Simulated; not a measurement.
# 8 CH3Cl in a periodic box: molecular dynamics

Aim: see how the packed molecules move, order and perhaps react. The start is relaxed first. Runs: 300 steps of 0.5 fs under a Langevin thermostat at 350 K; 400 steps of 0.5 fs at constant energy, with velocities drawn for 350 K. The molecules were packed at random to 1.139 g/cm³.

All numbers below are computed with an electronic-structure code (DFT PBE+D3(BJ), plane waves, PAW, scalar-relativistic, no spin polarisation).

## Step 1: The structure to begin with

The cell holds 40 atoms (C8H24Cl8): a = 8.382 Å, b = 8.382 Å, c = 8.382 Å, α = 90.00°, β = 90.00°, γ = 90.00°.

The coordinates stand in the first input below.

## Step 2: Relaxing the start

File input.yaml:

```yaml
accuracy: low
crystal:
  lattice:
    - [8.381516, 0.0, 0.0]
    - [0.0, 8.381516, 0.0]
    - [0.0, 0.0, 8.381516]
  atoms:
    - { symbol: C, position: [0.3585372, 0.4648601, 0.5782264] }
    - { symbol: Cl, position: [0.3628768, 0.5451614, 0.7744407] }
    - { symbol: H, position: [0.3517481, 0.5624879, 0.4929195] }
    - { symbol: H, position: [0.4668478, 0.3960589, 0.5584855] }
    - { symbol: H, position: [0.2544306, 0.388202, 0.5663989] }
    - { symbol: C, position: [0.7433346, 0.3674433, 0.0506435] }
    - { symbol: Cl, position: [0.6153063, 0.4918668, 0.1650757] }
    - { symbol: H, position: [0.6744855, 0.3126168, -0.0447944] }
    - { symbol: H, position: [0.8387627, 0.4398768, 0.0006297] }
    - { symbol: H, position: [0.7930157, 0.2757233, 0.1279335] }
    - { symbol: C, position: [0.9145213, 0.938248, 0.8937637] }
    - { symbol: Cl, position: [1.0776641, 0.8032656, 0.9052263] }
    - { symbol: H, position: [0.9541316, 1.0473225, 0.8355546] }
    - { symbol: H, position: [0.8191456, 0.8832746, 0.8249457] }
    - { symbol: H, position: [0.8731107, 0.9645492, 1.0139633] }
    - { symbol: C, position: [1.0106845, 0.0765653, 0.3458552] }
    - { symbol: Cl, position: [0.8304562, -0.0061088, 0.4210213] }
    - { symbol: H, position: [1.0615092, 0.1553822, 0.4356287] }
    - { symbol: H, position: [1.0934546, -0.0199001, 0.3194346] }
    - { symbol: H, position: [0.9844428, 0.1434588, 0.2377296] }
    - { symbol: C, position: [0.4569985, 0.8550559, 0.5636327] }
    - { symbol: Cl, position: [0.5023959, 0.9475171, 0.7489897] }
    - { symbol: H, position: [0.4958528, 0.9327811, 0.4671772] }
    - { symbol: H, position: [0.5193106, 0.7413605, 0.5569179] }
    - { symbol: H, position: [0.328791, 0.8359515, 0.5563951] }
    - { symbol: C, position: [0.8326653, 0.3907962, 0.4295236] }
    - { symbol: Cl, position: [0.8238798, 0.3860954, 0.6413441] }
    - { symbol: H, position: [0.8154084, 0.5130438, 0.3893708] }
    - { symbol: H, position: [0.9488921, 0.3474415, 0.3912322] }
    - { symbol: H, position: [0.7389287, 0.3147032, 0.3817971] }
    - { symbol: C, position: [0.23894, 0.4195179, 0.0829688] }
    - { symbol: Cl, position: [0.2830219, 0.2422002, 0.1905904] }
    - { symbol: H, position: [0.1477205, 0.4860737, 0.1470303] }
    - { symbol: H, position: [0.3470646, 0.4906757, 0.0729611] }
    - { symbol: H, position: [0.1957774, 0.3874237, -0.0351899] }
    - { symbol: C, position: [0.3988921, 0.7810189, 0.1297614] }
    - { symbol: Cl, position: [0.2865064, 0.7011706, 0.2908853] }
    - { symbol: H, position: [0.3443779, 0.8924797, 0.0915616] }
    - { symbol: H, position: [0.5205076, 0.8024739, 0.1698097] }
    - { symbol: H, position: [0.3987333, 0.6956647, 0.0319393] }
basis:
  ecutwfc: 420.0
kpoints:
  mp_grid: { grid: [1, 1, 1] }
hamiltonian:
  xc: pbe
  dispersion: d3bj
scf:
  occupations: { method: fermi_dirac, width: 0.02 }
  lower_state_search: "off"
relax:
  f_tol: 0.3
  max_steps: 15
  adjacent_minimum: "off"
output:
  write_density: true
  write_potential: true
  elf: true
  volumetric_format: npy
```

On the command line:

```bash
dft run input.yaml --threads 1 --pin off --max-ram 3072MiB --backend cpu --events-out ev --progress --plain --runs-dir out
```

Log, cut to the lines that bear on the results:

```text
Warning: RAYON_NUM_THREADS=1 ignored (pool sized by the plan → 1); use --threads N
[...]
Pseudopotentials: kind: paw
Pseudopotential: C, paw, valence charge 4, recommended cutoff 420 eV (normal), C.paw
Pseudopotential: Cl, paw, valence charge 7, recommended cutoff 420 eV (normal), Cl.paw
Pseudopotential: H, paw, valence charge 1, recommended cutoff 420 eV (normal), H.paw
Functional definition: PBE
[...]
Crystal: 40 atoms, lattice volume = 588.800 Å³
Basis set: ecut = 420 eV, 11513 PW (Γ), exchange–correlation on 120×120×120 points (8 copies of the dense FFT grid, shifted against one another)
Bands: 96, of which v1, the nominal top of the filled ones, is band 56 counted from 1 (55 counted from 0)
Symmetry: 1 space group operations
Space group: P1 (ITA 1), of the structure as read, at distance tolerance 8.4e-5 Å
k-points: 1
[...]
SCF iter   1: F=—  HF=-11034.957834 eV  |F-HF|=—  |Δ(HF+E_count)|=         —  Δρ=2.54e-3  dr2=5.10e-2  ethr=1.77e-3  ⟨swp⟩=6.0  Hψ=432  notcnv=0  defer=12
[...]
relax step   1: F+E_penalty+E_count = -11034.95839101 eV  Δ(F+E_penalty+E_count) = +0.000e0 eV  max|allowed force component| = 7.167e-1 eV/Å  Δτ_max = 0.0000 Å  (6 SCF iters, dr2 threshold 1.00e-4 eV, accepted)
[...]
relax step   5: F+E_penalty+E_count = -11036.29758596 eV  Δ(F+E_penalty+E_count) = -1.620e-1 eV  max|allowed force component| = 3.000e-1 eV/Å  Δτ_max = 0.1955 Å  (8 SCF iters, accepted)
[...]
relax step   6: F+E_penalty+E_count = -11036.41416967 eV  Δ(F+E_penalty+E_count) = -1.166e-1 eV  max|allowed force component| = 4.840e-1 eV/Å  Δτ_max = 0.1955 Å  (8 SCF iters, accepted)
```

## Step 3: More of the same log: start relaxed

The log, continued:

```text
eigensolver tolerance schedule calibrated: the retry pair's looser diagonalisation under-reported the residual by θ = 0.08 (0.14/decade); ethr = c·dr2/N_el runs at the constant in force after the calibration composes with the one it found (an armed cap, an earlier calibration), c = 5.0e-2
preconditioner: auto → Resta (q_TF=auto, 2.069 Å⁻¹)  ε∞=2.4  [insulator: Δε(μ)=5.571 eV  Ē_g=13.905 eV  σ=0.020 eV  W_gap=1.00  n_scr=80 (ndim 8)  ℏωp=16.2 eV  f_vac=0.185  D(μ)=0.00/eV (n_scr^D=0)  ε∞_Penn≈2.4]
relax step   7: F+E_penalty+E_count = -11036.51374363 eV  Δ(F+E_penalty+E_count) = -9.957e-2 eV  max|allowed force component| = 4.990e-1 eV/Å  Δτ_max = 0.1945 Å  (6 SCF iters, dr2 threshold 1.00e-4 eV, accepted)
eigensolver tolerance schedule calibrated: the retry pair's looser diagonalisation under-reported the residual by θ = 0.08 (0.14/decade); ethr = c·dr2/N_el runs at the constant in force after the calibration composes with the one it found (an armed cap, an earlier calibration), c = 4.9e-2
preconditioner: auto → Resta (q_TF=auto, 2.069 Å⁻¹)  ε∞=2.4  [insulator: Δε(μ)=5.589 eV  Ē_g=13.913 eV  σ=0.020 eV  W_gap=1.00  n_scr=80 (ndim 8)  ℏωp=16.2 eV  f_vac=0.180  D(μ)=0.00/eV (n_scr^D=0)  ε∞_Penn≈2.4]
relax step   8: F+E_penalty+E_count = -11036.59681901 eV  Δ(F+E_penalty+E_count) = -8.308e-2 eV  max|allowed force component| = 3.071e-1 eV/Å  Δτ_max = 0.1944 Å  (6 SCF iters, dr2 threshold 1.00e-4 eV, accepted)
preconditioner: auto → Resta (q_TF=auto, 2.069 Å⁻¹)  ε∞=2.4  [insulator: Δε(μ)=5.604 eV  Ē_g=13.919 eV  σ=0.020 eV  W_gap=1.00  n_scr=80 (ndim 8)  ℏωp=16.2 eV  f_vac=0.183  D(μ)=0.00/eV (n_scr^D=0)  ε∞_Penn≈2.4]
relax step   9: F+E_penalty+E_count = -11036.66465190 eV  Δ(F+E_penalty+E_count) = -6.783e-2 eV  max|allowed force component| = 2.150e-1 eV/Å  Δτ_max = 0.1950 Å  (8 SCF iters, accepted)
NSCF: frozen V_eff on 1 k-points
the band table was solved once a step of the walk had ended and its energy, with any forces and stress, was formed, with the checks that follow a solve (601 applications of the Hamiltonian). They found nothing against the state; the energy, forces and stress were not computed again (output.eigenvalues in the input reference)
Free energy (F): -11036.664652 eV
Harris-Foulkes:  -11036.664652 eV  (|F-HF|=1.08e-8)
Internal energy: -11036.664652 eV  (E = F + TS)
E sigma→0 (E₀):  -11036.664652 eV
Fermi energy:    0.854599 eV
--- Per-component energies (eV) ---
  E_band       = -802.926174
  E_kinetic    = 2335.979922
  E_local      = -5298.295000  (includes V_loc(G=0)·N_el)
  E_nonlocal   = 486.040324
  E_hartree    = 1720.056186
  E_xc         = -1451.098293
  E_vxc        = -1721.376480  (∫ρ·V_xc dr)
  E_paw        = -6081.876812  (= ΣΔE_a)
  E_vpaw       = -45.351768  (= ΣTr[D̂ρ^β])
  E_aug_tail   = -0.032470  (compensation charges beyond the density's cutoff)
  E_ewald      = -2745.278341
  E_disp       = -2.160169  (pairwise vdW)
  E_smearing   = -0.000000  (= −TS)
  E_closure    = 0.000000  (closes the sum)
  Σ components = -11036.664652   (vs F -11036.664652, Δ=0.00e0)
--- Forces (eV/Å), atoms counted from 1 ---
  atom   1  C     -0.00514458    -0.05350314    -0.00165684
  atom   2  Cl     0.00449462     0.01179861     0.01781816
  atom   3  H     -0.00600385    -0.09254921     0.03748233
  atom   4  H     -0.05720182     0.12195123     0.02790609
  atom   5  H      0.13981352     0.05126828    -0.06711860
  atom   6  C     -0.01631151    -0.10350955    -0.00592434
  atom   7  Cl     0.03521514    -0.05625156     0.01153693
  atom   8  H      0.09608142     0.04631193     0.11391376
  atom   9  H     -0.06461269    -0.04563791    -0.00222593
  atom  10  H     -0.04420211     0.11019673    -0.09221560
  atom  11  C     -0.01918822    -0.02028842    -0.02416345
  atom  12  Cl    -0.01944755     0.00462732    -0.00922204
  atom  13  H     -0.00565812    -0.01030507    -0.00077726
  atom  14  H      0.02738710     0.01240652     0.02763854
  atom  15  H     -0.01142557    -0.00819360    -0.00520472
  atom  16  C     -0.03974994    -0.00612365    -0.02473012
  atom  17  Cl     0.06683347     0.02875540    -0.02427758
  atom  18  H     -0.01281755    -0.01318367    -0.02328486
  atom  19  H     -0.01682774    -0.01611220     0.00489599
  atom  20  H      0.00378664    -0.02745508     0.04957663
  atom  21  C     -0.02610984    -0.00855962     0.03379557
  atom  22  Cl     0.00478010     0.00505439    -0.02528138
  atom  23  H     -0.00072844     0.00511471    -0.00172360
  atom  24  H     -0.01453075     0.01117589     0.00348855
  atom  25  H      0.01219122     0.01185750    -0.00748795
  atom  26  C      0.13166737    -0.05114688     0.09214492
  atom  27  Cl    -0.09127674     0.05279455    -0.21501662
[...]
  atom  28  H      0.05074960    -0.06398993     0.00302894
  atom  29  H     -0.14000068     0.03517869     0.13367809
  atom  30  H      0.06757913     0.03613741     0.04407580
  atom  31  C     -0.05628575    -0.00711778     0.00085965
  atom  32  Cl    -0.05307178    -0.00260564    -0.08328394
  atom  33  H      0.07273800    -0.03821461    -0.04396549
  atom  34  H      0.04135156     0.00576670     0.00502735
  atom  35  H      0.00581205    -0.00335887     0.04194733
  atom  36  C     -0.02852941     0.00910306     0.09086409
  atom  37  Cl     0.03765708     0.09528300    -0.08874133
  atom  38  H      0.02253824    -0.02999091     0.01620432
  atom  39  H     -0.10809826    -0.03642264    -0.04687834
  atom  40  H      0.01636787     0.03952101     0.03739931
  max |Σ_I F_I| component: 2.17e-4 eV/Å
--- Band table (eV) ---
  k-point 0: bands = ["-16.6010", "-16.5036", "-16.4571", "-16.4397", "-16.4194", "-16.3769", "-16.3631", "-16.2883", "-11.9545", "-11.9214", "-11.8893", "-11.8230", "-11.7810", "-11.7592", "-11.6865", "-11.5182", "-6.4485", "-6.4128", "-6.3695", "-6.3047", "-6.2541", "-6.1961", "-6.1290", "-5.9868", "-5.9578", "-5.8849", "-5.8244", "-5.7940", "-5.7228", "-5.6620", "-5.6472", "-5.6102", "-5.5273", "-5.4078", "-5.3977", "-5.3127", "-5.2842", "-5.2503", "-5.1624", "-5.0742", "-2.6095", "-2.6005", "-2.5339", "-2.4848", "-2.4520", "-2.4064", "-2.3958", "-2.3290", "-2.2861", "-2.2633", "-2.2307", "-2.1694", "-2.1474", "-2.1129", "-2.0779", "-1.9597", "3.6688", "3.8246", "3.9353", "4.0318", "4.1095", "4.3580", "4.4898", "4.5677", "4.7819", "5.5044", "5.5791", "5.6626", "5.9353", "6.0926", "6.2155", "6.3689", "6.5754", "6.7330", "6.8518", "6.9461", "6.9902", "7.1379", "7.2976", "7.3769", "7.4337", "7.5640", "7.5793", "7.6931", "7.8913", "7.9895", "8.1911", "8.2592", "8.4236", "8.5362", "8.7617", "8.8548", "9.0093", "9.1727", "9.2134", "9.3656"]
--- Relaxed structure (9 steps of the walk, 9 accepted, 0 SCFs on fresh bases) ---
  F+E_penalty+E_count = -11036.66465190 eV   max|allowed force component| = 2.150e-1 eV/Å
  atoms:
    - { symbol: C, position: [0.39782176960675925, 0.4211130414736734, 0.5649709442466804] }
    - { symbol: Cl, position: [0.5022099628527079, 0.5167201934904984, 0.7258320089986967] }
    - { symbol: H, position: [0.401559613212932, 0.5012296978649475, 0.46192151230336387] }
    - { symbol: H, position: [0.4592559654445384, 0.30847663208788656, 0.5394284294670751] }
    - { symbol: H, position: [0.2746583848922189, 0.3981201786607127, 0.6035922693993042] }
    - { symbol: C, position: [0.7599081254326683, 0.35742237036717805, 0.03965917980623492] }
    - { symbol: Cl, position: [0.663030858552513, 0.5257146961965121, 0.12887918633928513] }
    - { symbol: H, position: [0.689724271648578, 0.3201081941986054, -0.06439057023914833] }
    - { symbol: H, position: [0.8790328449127868, 0.3956057564683867, 0.0021731292924076382] }
    - { symbol: H, position: [0.7664812096011651, 0.26140955199332616, 0.1286806982739181] }
    - { symbol: C, position: [0.8945607208936913, 0.9191881686093144, 0.8697921906376678] }
    - { symbol: Cl, position: [1.0393329756205552, 0.7715140226968195, 0.8145113806927623] }
    - { symbol: H, position: [0.9361858473462421, 1.035583584175443, 0.8276725243257856] }
    - { symbol: H, position: [0.781365490759164, 0.8889517008433979, 0.8124291621446804] }
    - { symbol: H, position: [0.8822621431801265, 0.917284462575666, 0.9995781388233705] }
    - { symbol: C, position: [0.9671096264504315, 0.02588035945415613, 0.35219398971529847] }
    - { symbol: Cl, position: [0.7717847987513136, -0.058913752528943264, 0.3805224597168545] }
    - { symbol: H, position: [0.9972925886148474, 0.09493508691649681, 0.4587144496426427] }
    - { symbol: H, position: [1.0521619312376, -0.07122504063927988, 0.33375237047705764] }
    - { symbol: H, position: [0.9634383951986824, 0.10322492503372194, 0.2470407378076515] }
    - { symbol: C, position: [0.41812930648389757, 0.9387144850528255, 0.6217310572736782] }
    - { symbol: Cl, position: [0.4733045155477559, 1.0704953143671199, 0.781808898157859] }
    - { symbol: H, position: [0.44277901774877215, 0.9989865363013803, 0.5088669915660468] }
    - { symbol: H, position: [0.4888433648869161, 0.8293771424870616, 0.6324549121557284] }
    - { symbol: H, position: [0.2911276094911384, 0.9116344029891379, 0.634155706764829] }
    - { symbol: C, position: [0.8708607032079609, 0.4303444037829257, 0.47457799442310783] }
    - { symbol: Cl, position: [0.9593041672336536, 0.3568856008112962, 0.6575733290903513] }
    - { symbol: H, position: [0.8333000104838344, 0.553715707165068, 0.49465813837699785] }
    - { symbol: H, position: [0.9623443262799966, 0.42298415685855967, 0.3809920791486671] }
    - { symbol: H, position: [0.768173785321178, 0.35478091209685164, 0.44621563194388847] }
    - { symbol: C, position: [0.2374106320576742, 0.37295212448637177, 0.060701758581156166] }
    - { symbol: Cl, position: [0.3075320744915467, 0.23870004361153196, 0.2121806026015651] }
    - { symbol: H, position: [0.13062983183671995, 0.4333984832722239, 0.10559067244406045] }
    - { symbol: H, position: [0.33211325303083966, 0.4592512658192524, 0.0375259998806267] }
    - { symbol: H, position: [0.21197926139499973, 0.3037638992031531, -0.04711076606283909] }
    - { symbol: C, position: [0.38702054342085085, 0.825310224996383, 0.09909537989917856] }
    - { symbol: Cl, position: [0.29947915463633457, 0.7306703946843822, 0.2718879218327048] }
    - { symbol: H, position: [0.31734520224793, 0.9323106019775503, 0.0729247249645178] }
    - { symbol: H, position: [0.5104112511678622, 0.856501217345135, 0.1290968497966009] }
    - { symbol: H, position: [0.3818651648206184, 0.7406790527532712, -0.0001016747103136736] }
```

It took 21 s on 1 thread of Intel Xeon 6975P-C (Granite Rapids), shared host; peak memory 0.61 GiB.

The steps of the relaxation:

```
step  energy from step 1 (eV/cell)  largest force component (eV/Å)
   1                        0.0000                          0.7167
   2                       -0.5353                          0.2659
   3                       -0.9492                          0.3405
   4                       -1.1771                          0.2210
   5                       -1.3392                          0.3000
   6                       -1.4558                          0.4840
   7                       -1.5554                          0.4990
   8                       -1.6384                          0.3071
   9                       -1.7063                          0.2150
```

Step 1 is the start.

The atom that moved most is Cl2, by 1.26 Å.

[end of part 1 of 3]
